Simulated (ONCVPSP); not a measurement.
# Pseudopotential generation for platinum: ONCV, PBE

Aim: build the potential from the settings below, then test how well it stands in for the atom: other configurations, scattering, ghost states and the plane-wave cutoff that it needs.

Method: ONCVPSP 4.0.1.1 (patched build), PBE, scalar-relativistic.

### 1 The design

Typed settings, in words:

```json
{
 "element": "platinum (Pt, Z = 78)",
 "type": "optimised norm-conserving Vanderbilt (ONCV)",
 "frozen core": "[Kr] 4d10 4f14",
 "valence charge": "18",
 "reference configuration": "5s2 5p6 5d9 6s1",
 "partial waves": "5s+6s: rc 1.80 bohr, ncon 4, nbas 8, qcut 6.9 1/bohr, 2 projectors; 5p: rc 1.20 bohr, ncon 5, nbas 8, qcut 6 1/bohr, 2 projectors, debl 2 Ha; 5d: rc 1.35 bohr, ncon 3, nbas 6, qcut 7.7 1/bohr, 3 projectors, debl 3 Ha",
 "local potential": "polynomial inside 0.75 bohr (lpopt 5, dvloc0 0 Ha)",
 "core correction": "not asked for"
}
```

An earlier all-electron run gives the scale for the radii.

All-electron outer shells of the reference configuration (PBE, scalar-relativistic, ld1.x):

```json
{"shell": "5s", "level (eV)": "-101.82", "outermost node (bohr)": "0.49", "outermost maximum (bohr)": "0.87"}
{"shell": "4f", "level (eV)": "-70.08", "outermost node (bohr)": "–", "outermost maximum (bohr)": "0.38"}
{"shell": "5p", "level (eV)": "-56.02", "outermost node (bohr)": "0.53", "outermost maximum (bohr)": "0.98"}
{"shell": "5d", "level (eV)": "-6.14", "outermost node (bohr)": "0.57", "outermost maximum (bohr)": "1.26"}
{"shell": "6s", "level (eV)": "-5.66", "outermost node (bohr)": "1.14", "outermost maximum (bohr)": "2.38"}
{"shell": "6p", "level (eV)": "-0.84", "outermost node (bohr)": "1.36", "outermost maximum (bohr)": "3.69"}
```

### 2 The generation run

Input file Pt.dat:

```
# ATOM AND REFERENCE CONFIGURATION
# atsym  z   nc   nv     iexc    psfile
  Pt 78.00   10    4        4      upf
#
#   n    l    f
    1    0    2.00
    2    0    2.00
    2    1    6.00
    3    0    2.00
    3    1    6.00
    3    2   10.00
    4    0    2.00
    4    1    6.00
    4    2   10.00
    4    3   14.00
    5    0    2.00
    5    1    6.00
    5    2    9.00
    6    0    1.00
#
# PSEUDOPOTENTIAL AND OPTIMIZATION
# lmax
    2
#
#   l,   rc,      ep,       ncon, nbas, qcut
    0    1.80    0.00    4    8    6.90
    1    1.20    0.00    5    8    6.00
    2    1.35    0.00    3    6    7.70
#
# LOCAL POTENTIAL
# lloc, lpopt,  rc(5),   dvloc0
    4    5    0.75    0.00
#
# VANDERBILT-KLEINMAN-BYLANDER PROJECTORs
# l, nproj, debl
    0    2    3.70
    1    2    2.00
    2    3    3.00
#
# MODEL CORE CHARGE
# icmod, fcfact, rcfact
    0    0.00    0.00
#
# LOG DERIVATIVE ANALYSIS
# epsh1, epsh2, depsh
   -5.00    5.00    0.04
#
# OUTPUT GRID
# rlmax, drl
    6.00    0.01
#
# TEST CONFIGURATIONS
# ncnf
    4
# nvcnf
#   n    l    f
    4
    5    0    2.00
    5    1    6.00
    5    2    9.00
    6    0    0.00
#
    4
    5    0    2.00
    5    1    6.00
    5    2    8.00
    6    0    0.00
#
    4
    5    0    2.00
    5    1    6.00
    5    2    7.00
    6    0    0.00
#
    4
    5    0    2.00
    5    1    6.00
    5    2   10.00
    6    0    0.00
#
```

The run is started by

```bash
oncvpsp.x < Pt.dat > Pt.out
```

Output in Pt.out (without the consistency checks and plot data):

```text
ONCVPSP  (Optimized Norm-Conservinng Vanderbilt PSeudopotential)
scalar-relativistic version 4.0.1.1, modified

#   n    l    f        energy (Ha)
    1    0    2.00    -2.8825898E+03
    2    0    2.00    -5.0638549E+02
    2    1    6.00    -4.3878888E+02
    3    0    2.00    -1.1894639E+02
    3    1    6.00    -9.9265241E+01
    3    2   10.00    -7.7944108E+01
    4    0    2.00    -2.5560096E+01
    4    1    6.00    -1.9107263E+01
    4    2   10.00    -1.1275922E+01
    4    3   14.00    -2.5752918E+00
    5    0    2.00    -3.7417935E+00
    5    1    6.00    -2.0586542E+00
    5    2    9.00    -2.2568882E-01
    6    0    1.00    -2.0797764E-01

Reference configufation results
  iterations    29
  all-electron total energy (Ha)   -1.84135155D+04

Begin loop to  construct optimized pseudo wave functions
and semi-local pseudopoentials for all angular momenta

Calculating optimized projector #   1

 for l=   0

    Fraction of norm inside rc  0.987547
    Optimizing pswf for qcut=   6.90 a_B^-1,  ecut=  23.81 Ha
    Residual kinetic energy error=  2.14D-06 Ha

    Energy error per electron        Cutoff
         Ha          eV             Ha
         0.01000     0.27211        6.64
         0.00100     0.02721       15.20
         0.00010     0.00272       19.01
         0.00001     0.00027       21.95

Calculating optimized projector #   2

 for l=   0

    Fraction of norm inside rc  0.121202
    Optimizing pswf for qcut=   6.90 a_B^-1,  ecut=  23.81 Ha
    Residual kinetic energy error=  9.64D-06 Ha

    Energy error per electron        Cutoff
         Ha          eV             Ha
         0.01000     0.27211        5.66
         0.00100     0.02721       15.59
         0.00010     0.00272       20.07
         0.00001     0.00027       23.95

WARNING wellstate: negative energy specified for n= 6 l=  1
WARNING scattering state with energy  0.25000000
WARNING will be used for the first projector

   Wellstate for l =  1  n =  6
     eigenvalue =   0.2500
     asymptotic potential =   0.7500
     half-point radius =  3.7232

Calculating optimized projector #   1

 for l=   1

    Fraction of norm inside rc  0.645692
    Optimizing pswf for qcut=   6.02 a_B^-1,  ecut=  18.10 Ha
    Residual kinetic energy error=  5.57D-02 Ha

    Energy error per electron        Cutoff
         Ha          eV             Ha
         0.01000     0.27211       62.10
         0.00100     0.02721      121.12
         0.00010     0.00272      140.16
         0.00001     0.00027      154.48

Calculating optimized projector #   2

 for l=   1

    Fraction of norm inside rc  0.055677
    Optimizing pswf for qcut=   6.02 a_B^-1,  ecut=  18.10 Ha
    Residual kinetic energy error=  9.40D-03 Ha

    Energy error per electron        Cutoff
         Ha          eV             Ha
         0.01000     0.27211       17.18
         0.00100     0.02721       51.68
         0.00010     0.00272      130.00
         0.00001     0.00027      179.84

   Wellstate for l =  2  n =  7
     eigenvalue =   2.7743
     asymptotic potential =   3.2743
     half-point radius =  3.3500

   Wellstate for l =  2  n =  8
     eigenvalue =   5.7743
     asymptotic potential =   6.2743
     half-point radius =  3.0878

Calculating optimized projector #   1

 for l=   2

    Fraction of norm inside rc  0.379308
    Optimizing pswf for qcut=   7.71 a_B^-1,  ecut=  29.75 Ha
    Residual kinetic energy error=  1.66D-05 Ha

    Energy error per electron        Cutoff
         Ha          eV             Ha
         0.01000     0.27211       14.69
         0.00100     0.02721       18.88
         0.00010     0.00272       22.28
         0.00001     0.00027       48.25

Calculating optimized projector #   2

 for l=   2

    Fraction of norm inside rc  0.080034
    Optimizing pswf for qcut=   7.71 a_B^-1,  ecut=  29.75 Ha
    Residual kinetic energy error=  1.65D-05 Ha

    Energy error per electron        Cutoff
         Ha          eV             Ha
         0.01000     0.27211       15.27
         0.00100     0.02721       19.64
         0.00010     0.00272       23.08
         0.00001     0.00027       35.25

Calculating optimized projector #   3

 for l=   2

    Fraction of norm inside rc  0.055269
    Optimizing pswf for qcut=   7.71 a_B^-1,  ecut=  29.75 Ha
    Residual kinetic energy error=  1.45D-04 Ha

    Energy error per electron        Cutoff
         Ha          eV             Ha
         0.01000     0.27211       17.30
         0.00100     0.02721       22.18
         0.00010     0.00272       52.48
         0.00001     0.00027      129.68

Construct Vanderbilt / Kleinmman-Bylander projectors

B matrix Hermiticity error, ll=   0
   1   2    5.7535E-04

  Orthonormal projector coefficients  2.8001E+01  2.3574E+00

B matrix Hermiticity error, ll=   1
   1   2    3.7632E-04

  Orthonormal projector coefficients  3.1942E+01  1.1022E+01

B matrix Hermiticity error, ll=   2
   1   2   -3.7285E-04
   1   3    6.8632E-04
   2   3    2.3107E-04

  Orthonormal projector coefficients  1.8420E+01  5.2563E+00  9.1677E-01

Pseudoatom total energy -120.361724

Diagnostic tests using Vanderbilt-Kleinman-Bylander pseudopotentials
  1 or more projectors used as specified by nproj input data

   l    rcore       rmatch      e in        delta e   norm test  slope test

   0   1.8090016   1.8639268  -3.7417935   0.0000050   1.0003276   1.0002987
   0   1.8090016   1.8639268  -0.2079776   0.0000018   1.0000301   1.0000214

   1   1.2044153   1.2409840  -2.0586542  -0.0000395   1.0002030   1.0002390
   1   1.2044153   1.2409840   0.2500000  -0.0000184   1.0005769   1.0005769

   2   1.3574876   1.3987039  -0.2256888   0.0000260   1.0001133   1.0002605
   2   1.3574876   1.3987039   2.7743112   0.0000285   1.0005045   1.0005045
   2   1.3574876   1.3987039   5.7743112   0.0002444   1.0005868   1.0005868

 Testing for bound ghosts
   n   l    E NL Schr. Eq   E Basis Diag.   E Cutoff

       0                      -10.620380     81.25  WARNING - GHOST(-)
   1   0       -3.741788       -3.741765     81.25
   2   0       -0.207976       -0.183498     81.25

   2   1       -2.058694       -2.058299    208.48

   3   2       -0.225663       -0.209106    139.55

 Testing for highly-localized positive-energy ghosts
       l    <radius>/rc     E Basis Diag.   E Cutoff

       1        0.689650        5.605893    208.48  WARNING - GHOST(+)

Test configuration 0

   n   l     f        eae           eps        diff
   1   0  2.0000-2882.58977367
   2   0  2.0000 -506.38549181
   2   1  6.0000 -438.78887724
   3   0  2.0000 -118.94638657
   3   1  6.0000  -99.26524108
   3   2 10.0000  -77.94410828
   4   0  2.0000  -25.56009571
   4   1  6.0000  -19.10726267
   4   2 10.0000  -11.27592159
   4   3 14.0000   -2.57529182
   5   0  2.0000   -3.74179352   -3.74178849    5.02D-06
   5   1  6.0000   -2.05865417   -2.05869371   -3.95D-05
   5   2  9.0000   -0.22568882   -0.22566286    2.60D-05
   6   0  1.0000   -0.20797764   -0.20797582    1.82D-06

    Total energies and differences
      AE_ref= -1.84135155D+04  AE_tst= -1.84135155D+04  dif=  0.00D+00
      PS_ref= -1.20361724D+02  PS_tst= -1.20361724D+02  dif=  2.13D-13
      PSP excitation error= -2.13D-13

Test configuration 1

   n   l     f        eae           eps        diff
   1   0  2.0000-2882.89240984
   2   0  2.0000 -506.68531004
   2   1  6.0000 -439.08875233
   3   0  2.0000 -119.24688898
   3   1  6.0000  -99.56574982
   3   2 10.0000  -78.24436605
   4   0  2.0000  -25.86106209
   4   1  6.0000  -19.40820667
   4   2 10.0000  -11.57675623
   4   3 14.0000   -2.87621042
   5   0  2.0000   -4.04436786   -4.04581739   -1.45D-03
   5   1  6.0000   -2.36315234   -2.36353498   -3.83D-04
   5   2  9.0000   -0.52566799   -0.52555815    1.10D-04

    Total energies and differences
      AE_ref= -1.84135155D+04  AE_tst= -1.84131776D+04  dif=  3.38D-01
      PS_ref= -1.20361724D+02  PS_tst= -1.20023652D+02  dif=  3.38D-01
      PSP excitation error= -1.88D-04

Test configuration 2

   n   l     f        eae           eps        diff
   1   0  2.0000-2883.36447650
   2   0  2.0000 -507.15873813
   2   1  6.0000 -439.56215014
   3   0  2.0000 -119.71931376
   3   1  6.0000 -100.03816843
   3   2 10.0000  -78.71701409
   4   0  2.0000  -26.33295258
   4   1  6.0000  -19.88008133
   4   2 10.0000  -12.04865177
   4   3 14.0000   -3.34775115
   5   0  2.0000   -4.51160619   -4.51323701   -1.63D-03
   5   1  6.0000   -2.82397749   -2.82449437   -5.17D-04
   5   2  8.0000   -0.95099938   -0.95092549    7.39D-05

    Total energies and differences
      AE_ref= -1.84135155D+04  AE_tst= -1.84124439D+04  dif=  1.07D+00
      PS_ref= -1.20361724D+02  PS_tst= -1.19289925D+02  dif=  1.07D+00
      PSP excitation error= -1.76D-04

Test configuration 3

   n   l     f        eae           eps        diff
   1   0  2.0000-2883.90083496
   2   0  2.0000 -507.69692379
   2   1  6.0000 -440.10034570
   3   0  2.0000 -120.25504433
   3   1  6.0000 -100.57389057
   3   2 10.0000  -79.25320425
   4   0  2.0000  -26.86717748
   4   1  6.0000  -20.41421329
   4   2 10.0000  -12.58272502
   4   3 14.0000   -3.88099001
   5   0  2.0000   -5.03602414   -5.03867428   -2.65D-03
   5   1  6.0000   -3.33861310   -3.33952240   -9.09D-04
   5   2  7.0000   -1.42458938   -1.42469981   -1.10D-04

    Total energies and differences
      AE_ref= -1.84135155D+04  AE_tst= -1.84112599D+04  dif=  2.26D+00
      PS_ref= -1.20361724D+02  PS_tst= -1.18105728D+02  dif=  2.26D+00
      PSP excitation error= -4.21D-04

Test configuration 4

   n   l     f        eae           eps        diff
   1   0  2.0000-2882.50134383
   2   0  2.0000 -506.29345900
   2   1  6.0000 -438.69694839
   3   0  2.0000 -118.85496228
   3   1  6.0000  -99.17382658
   3   2 10.0000  -77.85240507
   4   0  2.0000  -25.46897974
   4   1  6.0000  -19.01609151
   4   2 10.0000  -11.18457832
   4   3 14.0000   -2.48402713
   5   0  2.0000   -3.65290166   -3.65468768   -1.79D-03
   5   1  6.0000   -1.97467561   -1.97509252   -4.17D-04
   5   2 10.0000   -0.16395573   -0.16389198    6.38D-05

    Total energies and differences
      AE_ref= -1.84135155D+04  AE_tst= -1.84135162D+04  dif= -6.41D-04
      PS_ref= -1.20361724D+02  PS_tst= -1.20362067D+02  dif= -3.43D-04
      PSP excitation error= -2.98D-04
```

Wall time 7 s (1 thread of AMD EPYC 7R43, shared host).

The projector energies used in the p channel were -2.059, 0.250 Ha; the program set a typed value aside.

Partial waves on a coarse radial grid (AE all-electron, PS pseudo):

| r (bohr) | 5s AE | 5s PS | 5d AE | 5d PS |
| --- | --- | --- | --- | --- |
| 0.090 | 0.1222 | 0.1800 | 0.2509 | 0.0017 |
| 0.180 | 0.2740 | 0.3556 | 0.0695 | 0.0130 |
| 0.270 | -0.4976 | 0.5220 | -0.2765 | 0.0419 |
| 0.360 | -0.6481 | 0.6740 | -0.3934 | 0.0929 |
| 0.450 | -0.2392 | 0.8061 | -0.2929 | 0.1667 |
| 0.540 | 0.3164 | 0.9134 | -0.0857 | 0.2597 |
| 0.630 | 0.7783 | 0.9921 | 0.1447 | 0.3651 |
| 0.720 | 1.0716 | 1.0394 | 0.3541 | 0.4742 |
| 0.810 | 1.2075 | 1.0545 | 0.5250 | 0.5782 |
| 0.900 | 1.2238 | 1.0385 | 0.6534 | 0.6696 |
| 0.990 | 1.1619 | 0.9945 | 0.7426 | 0.7430 |
| 1.080 | 1.0557 | 0.9274 | 0.7985 | 0.7952 |
| 1.170 | 0.9297 | 0.8432 | 0.8278 | 0.8257 |
| 1.260 | 0.8002 | 0.7487 | 0.8366 | 0.8361 |
| 1.350 | 0.6770 | 0.6503 | 0.8302 | 0.8301 |
| 1.440 | 0.5652 | 0.5536 | 0.8129 | 0.8128 |
| 1.530 | 0.4670 | 0.4631 | 0.7881 | 0.7880 |
| 1.620 | 0.3828 | 0.3819 | 0.7582 | 0.7582 |
| 1.710 | 0.3116 | 0.3115 | 0.7254 | 0.7253 |
| 1.800 | 0.2524 | 0.2523 | 0.6909 | 0.6908 |
| 1.890 | 0.2035 | 0.2034 | 0.6558 | 0.6557 |
| 1.980 | 0.1635 | 0.1634 | 0.6208 | 0.6207 |
| 2.070 | 0.1309 | 0.1309 | 0.5864 | 0.5864 |
| 2.160 | 0.1046 | 0.1046 | 0.5531 | 0.5530 |
| 2.250 | 0.0834 | 0.0834 | 0.5209 | 0.5209 |
| 2.340 | 0.0663 | 0.0663 | 0.4901 | 0.4901 |

### 3 The configuration tests of the same run

Excitation and ionisation energies from 5s2 5p6 5d9 6s1, with the error of the potential.

```csv
valence configuration,charge,ΔE all-electron (eV),error AE − PS (meV)
5s2 5p6 5d9 6s0,+1,9.194,-5.1
5s2 5p6 5d8 6s0,+2,29.160,-4.8
5s2 5p6 5d7 6s0,+3,61.377,-11
5s2 5p6 5d10 6s0,0,-0.017,-8.1
```

### 4 Scattering by logarithmic derivatives

Taken from the files of the generation run. The phase is arctan(r·R′/R) of the radial function R, unwrapped, with energies in Ha. A pole is an energy at which the radial function vanishes at the test radius. The pseudo phase is shifted by a multiple of π to meet the all-electron one at the reference energy. Levels narrower than the energy grid can be missing from the poles. The last column is the largest difference on the grid between −0.5 and +0.5 Ha.

```tsv
channel	radius (bohr)	reference (Ha)	poles AE	poles PS	window around the reference with phases within 0.05 rad (Ha)	largest difference near zero (rad)
s	1.83	-0.21	-3.61, 4.20	-3.61, 4.10	the whole range	0.000
p	1.22	-2.06	1.57	1.57	the whole range	0.000
d	1.37	-0.23	3.24	3.24	the whole range	0.000
```

Phases (rad) along the scan:

| E (Ha) | s AE | s PS | d AE | d PS |
| --- | --- | --- | --- | --- |
| -4.96 | 1.279 | 1.279 | 1.216 | 1.216 |
| -4.48 | 1.196 | 1.196 | 1.183 | 1.182 |
| -4.00 | 0.522 | 0.521 | 1.139 | 1.139 |
| -3.52 | -1.630 | -1.630 | 1.081 | 1.081 |
| -3.04 | -1.770 | -1.770 | 1.001 | 1.001 |
| -2.56 | -1.840 | -1.840 | 0.881 | 0.881 |
| -2.08 | -1.908 | -1.908 | 0.691 | 0.691 |
| -1.60 | -1.996 | -1.996 | 0.375 | 0.375 |
| -1.12 | -2.131 | -2.131 | -0.103 | -0.103 |
| -0.64 | -2.377 | -2.377 | -0.600 | -0.600 |
| -0.16 | -2.882 | -2.882 | -0.946 | -0.946 |
| 0.32 | -3.619 | -3.619 | -1.155 | -1.155 |
| 0.80 | -4.104 | -4.105 | -1.286 | -1.286 |
| 1.28 | -4.340 | -4.341 | -1.376 | -1.376 |
| 1.76 | -4.468 | -4.470 | -1.441 | -1.441 |
| 2.24 | -4.548 | -4.550 | -1.491 | -1.491 |
| 2.72 | -4.604 | -4.606 | -1.533 | -1.533 |
| 3.20 | -4.646 | -4.649 | -1.568 | -1.568 |
| 3.68 | -4.680 | -4.685 | -1.601 | -1.601 |
| 4.16 | -4.710 | -4.716 | -1.631 | -1.631 |
| 4.64 | -4.737 | -4.747 | -1.662 | -1.662 |

### 5 Convergence and ghost test

From the same output: the cutoffs (Ha) at which the residual kinetic energy of the hardest occupied pseudo-wave falls to 1 and 0.1 mHa per electron are 121 Ha and 140 Ha.

The program's own ghost test: GHOST(-) flagged for s at -289.0 eV; GHOST(+) flagged for p at 152.5 eV.

Cutoff (Ha) at which the first wave of each channel reaches a given error (Ha per electron):

| error | s | p | d |
| --- | --- | --- | --- |
| 1.0e-02 | 6.6 | 62.1 | 14.7 |
| 3.2e-03 | 12.2 | 106.9 | 16.8 |
| 1.0e-03 | 15.2 | 121.1 | 18.9 |
| 3.2e-04 | 17.3 | 131.5 | 20.6 |
| 1.0e-04 | 19.0 | 140.2 | 22.3 |
| 3.2e-05 | 20.5 | 147.0 | 24.1 |
| 1.0e-05 | 21.9 | 154.5 | 48.3 |

### 6 Results

| quantity | value |
| --- | --- |
| cutoffs for 1 and 0.1 mHa per electron, occupied waves | 121 Ha and 140 Ha |
| bound ghosts | s at -289.00 eV |
| GHOST(+) flags | p at 153 eV |
| largest test error (AE − PS) | -11 meV, for 5s2 5p6 5d7 6s0 |
| largest phase difference near zero energy, channels read | 0.000 rad |
| projector energies reset by the program | p: -2.059, 0.250 Ha |

It has a bound ghost (s), a state that the atom doesn't have, and that rules the file out. By total energies transferability is good: the largest error is 11 meV on 61.4 eV, for 5s2 5p6 5d7 6s0. Atomic tests can pass in spite of a ghost, since they solve only for the levels asked. It counts as very hard, with 121 Ha needed at the looser tolerance. At the looser tolerance the 5p wave is the slowest; 5d needs 19 Ha. Near zero energy the phases of the channels with partial waves agree within 0.001 rad. The program also flags highly localised states, GHOST(+) (p). All of this concerns the isolated atom, not yet a solid.
